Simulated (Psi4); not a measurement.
**CIF2 (SMILES F[C](F)I): ROHF/def2-SVP (Cholesky decomposition, core potential, ddCOSMO acetone)**

What is the vertical ionisation energy of CIF2 at ROHF/def2-SVP (Cholesky decomposition, core potential, ddCOSMO acetone)? The job is set up through a Python script.

The results are computed with Psi4 1.11.

5 further runs of the same task are left out: 3 for a known fault of the program, 2 that didn't finish.

**1. The system as given**

The species is CIF2 (4 atoms), meant as a doublet with charge 0. As SMILES, `F[C](F)I`. The shape is that of a PBE0-D4/def2-TZVP optimisation.

Bond lengths: F1–C2 1.314 Å, C2–F3 1.314 Å, C2–I4 2.114 Å. Angles: F1–C2–F3 109.8°, F1–C2–I4 114.8°, F3–C2–I4 114.8°.

**2. Energy and one-electron properties at ROHF/def2-SVP (Cholesky decomposition, core potential, ddCOSMO acetone)**

cf2i.xyz reads:

```xyz
4
CF2I
F      1.211500     0.084400     0.645900
C     -0.052600    -0.099200     0.339800
F     -0.252800    -1.355400     0.012400
I     -0.850600     1.309900    -1.018500
```

calc.py reads:

```python
import psi4

psi4.set_memory(1600000000)
psi4.set_num_threads(1)
psi4.set_output_file('cf2i.out', False)

with open('cf2i.xyz') as f:
    atoms = ''.join(f.readlines()[2:])
mol = psi4.geometry('0 2\n' + atoms + 'symmetry c1')

options = {'basis': 'def2-SVP', 'reference': 'rohf', 'scf_type': 'cd', 'ddx': True, 'ddx_model': 'cosmo', 'ddx_solvent': 'acetone', 'ddx_radii_set': 'bondi'}
psi4.set_options(options)

energy_value, wavefunction = psi4.energy("scf", molecule=mol, return_wfn=True)
psi4.oeprop(wavefunction, "NO_OCCUPATIONS", title="SCF")
print(f'total energy {energy_value:.8f} hartree = {energy_value * 27.211386:.5f} eV')
```

Run with:

```
$ python calc.py
```

cf2i.out:

```text
[...]
    !!!  WARNING: ECP capability is in beta. Please check occupations closely.  !!!
[...]
  Running in c1 symmetry.
[...]
  Nuclear repulsion =  182.572059995854886
[...]
  Multiplicity = 2
[...]
  Nalpha       = 25
  Nbeta        = 24
[...]
    Number of basis functions: 68
[...]
   @ROHF iter   1:  -533.00305263229507   -3.68899e+00   5.11349e-03 DIIS
[...]
   @ROHF iter  10:  -533.13221161633510   -1.84085e-08   3.25682e-07 DIIS
[...]
    Orbital Energies [Eh]
    ---------------------
    Doubly Occupied:
       1A    -26.349367     2A    -26.349346     3A    -11.458837
       4A     -7.761757     5A     -5.619394     6A     -5.605493
       7A     -5.605372     8A     -2.315359     9A     -2.309076
      10A     -2.308915    11A     -2.294698    12A     -2.294672
      13A     -1.697278    14A     -1.628025    15A     -0.985337
      16A     -0.895784    17A     -0.812807    18A     -0.770723
      19A     -0.766396    20A     -0.703209    21A     -0.676759
      22A     -0.540406    23A     -0.403398    24A     -0.397260
    Singly Occupied:
      25A     -0.159260
[...]
  @ROHF Final Energy:  -533.13221161633510
   => Energetics <=
    Nuclear Repulsion Energy =            182.5720599958548860
    One-Electron Energy =               -1209.6891665672883391
    Two-Electron Energy =                 493.9877253673976156
    DD Solvation Energy =                 -0.0028304122993148
    Total Energy =                       -533.1322116163350984
[...]
 Multipole Moments:
 ------------------------------------------------------------------------------------
     Multipole            Electronic (a.u.)      Nuclear  (a.u.)        Total (a.u.)
 ------------------------------------------------------------------------------------
 L = 1.  Multiply by 2.5417464519 to convert [e a0] to [Debye]
 Dipole X            :        -23.1311274           22.8226625           -0.3084649
 Dipole Y            :         34.9650795          -34.6070108            0.3580687
 Dipole Z            :        -26.0084513           25.9061993           -0.1022520
 Magnitude           :                                                    0.4835486
[...]
```

Standard output:

```text
total energy -533.13221162 hartree = -14507.26640 eV
```

Run time: 5.1 s. Hardware: 1 thread of Intel Xeon Platinum 8488C (Sapphire Rapids), shared host; peak memory 0.19 GiB.

**3. The singlet cation at the same level**

cf2i.py reads:

```python
import psi4

psi4.set_memory(1600000000)
psi4.set_num_threads(1)
psi4.set_output_file('output.dat', False)

m = psi4.geometry("""
1 1
F      2.28940320     0.15949288     1.22057410
C     -0.09939959    -0.18746083     0.64212894
F     -0.47772276    -2.56133479     0.02343260
I     -1.60740104     2.47535225    -1.92468606
units au
symmetry c1
""")

options = {'scf_type': 'cd', 'ddx': True, 'ddx_model': 'cosmo', 'ddx_solvent': 'acetone', 'ddx_radii_set': 'bondi'}
psi4.set_options(options)

e_tot, wfn = psi4.energy("scf/def2-SVP", molecule=m, return_wfn=True)
psi4.oeprop(wfn, "NO_OCCUPATIONS")
print(f'total energy {e_tot:.8f} hartree = {e_tot * 27.211386:.5f} eV')
for k, v in sorted(psi4.core.scalar_variables().items()):
    print(f'{k:45s} {v:18.10f}')
```

Run with:

```
$ python cf2i.py
```

output.dat:

```text
[...]
    !!!  WARNING: ECP capability is in beta. Please check occupations closely.  !!!
[...]
  Running in c1 symmetry.
[...]
  Nuclear repulsion =  182.572060106034030
[...]
  Multiplicity = 1
[...]
  Nalpha       = 24
  Nbeta        = 24
[...]
    Number of basis functions: 68
[...]
   @RHF iter   1:  -532.72259996453249   -3.41255e+00   8.02863e-03 DIIS/ADIIS
[...]
   @RHF iter  11:  -532.88116223468865   -3.56212e-08   8.35862e-07 DIIS
[...]
    Orbital Energies [Eh]
    ---------------------
    Doubly Occupied:
       1A    -26.466392     2A    -26.466360     3A    -11.647586
       4A     -7.854548     5A     -5.716828     6A     -5.696140
       7A     -5.694005     8A     -2.412998     9A     -2.405220
      10A     -2.402857    11A     -2.381394    12A     -2.381388
      13A     -1.804796    14A     -1.731790    15A     -1.083752
      16A     -0.988016    17A     -0.916088    18A     -0.865827
      19A     -0.857746    20A     -0.784399    21A     -0.773965
      22A     -0.647622    23A     -0.465661    24A     -0.462032
[...]
  @RHF Final Energy:  -532.88116223468865
   => Energetics <=
    Nuclear Repulsion Energy =            182.5720601060340300
    One-Electron Energy =               -1196.1405752984203446
    Two-Electron Energy =                 480.7859892682391205
    DD Solvation Energy =                 -0.0986363105414399
    Total Energy =                       -532.8811622346886452
[...]
 Multipole Moments:
 ------------------------------------------------------------------------------------
     Multipole            Electronic (a.u.)      Nuclear  (a.u.)        Total (a.u.)
 ------------------------------------------------------------------------------------
 L = 1.  Multiply by 2.5417464519 to convert [e a0] to [Debye]
 Dipole X            :        -22.8720303           22.8226625           -0.0493678
 Dipole Y            :         34.4038038          -34.6070108           -0.2032071
 Dipole Z            :        -25.3319136           25.9061993            0.5742857
 Magnitude           :                                                    0.6111746
[...]
```

On the terminal:

```text
total energy -532.88116223 hartree = -14500.43500 eV
CURRENT ENERGY                                   -532.8811622347
CURRENT REFERENCE ENERGY                         -532.8811622347
DD SOLVATION ENERGY                                -0.0986363105
HF KINETIC ENERGY                                 349.2538491375
HF POTENTIAL ENERGY                              -882.1350113722
HF TOTAL ENERGY                                  -532.7825259241
NUCLEAR REPULSION ENERGY                          182.5720601060
ONE-ELECTRON ENERGY                             -1196.1405752984
PCM POLARIZATION ENERGY                             0.0000000000
PE ENERGY                                           0.0000000000
SCF ITERATION ENERGY                             -532.8811622347
SCF ITERATIONS                                     11.0000000000
SCF TOTAL ENERGY                                 -532.8811622347
TWO-ELECTRON ENERGY                               480.7859892682
```

Wall time 6 s (1 thread of Intel Xeon Platinum 8488C (Sapphire Rapids), shared host); peak memory 0.21 GiB.

**4. What came out**

Level: ROHF/def2-SVP (Cholesky decomposition, core potential, ddCOSMO acetone).

```
                                          quantity          value
                        doublet CIF2: total energy  -533.13221 Eh
                       doublet CIF2: dipole moment         1.23 D
          doublet CIF2: solvent term in the energy    -7.4 kJ/mol
                      singlet cation: total energy  -532.88116 Eh
                       singlet cation: HOMO energy      -12.57 eV
                       singlet cation: LUMO energy       -2.79 eV
                     singlet cation: HOMO–LUMO gap        9.78 eV
        singlet cation: solvent term in the energy  -259.0 kJ/mol
vertical ionisation energy (to the singlet cation)       6.831 eV
```

What this shows: The vertical ionisation energy comes to 6.83 eV (158 kcal/mol). The continuum is in equilibrium with both charges, so this lies below a true vertical value in solution, where the slow polarisation stays frozen. Only the singlet of the ionised species was computed; a triplet could lie lower.
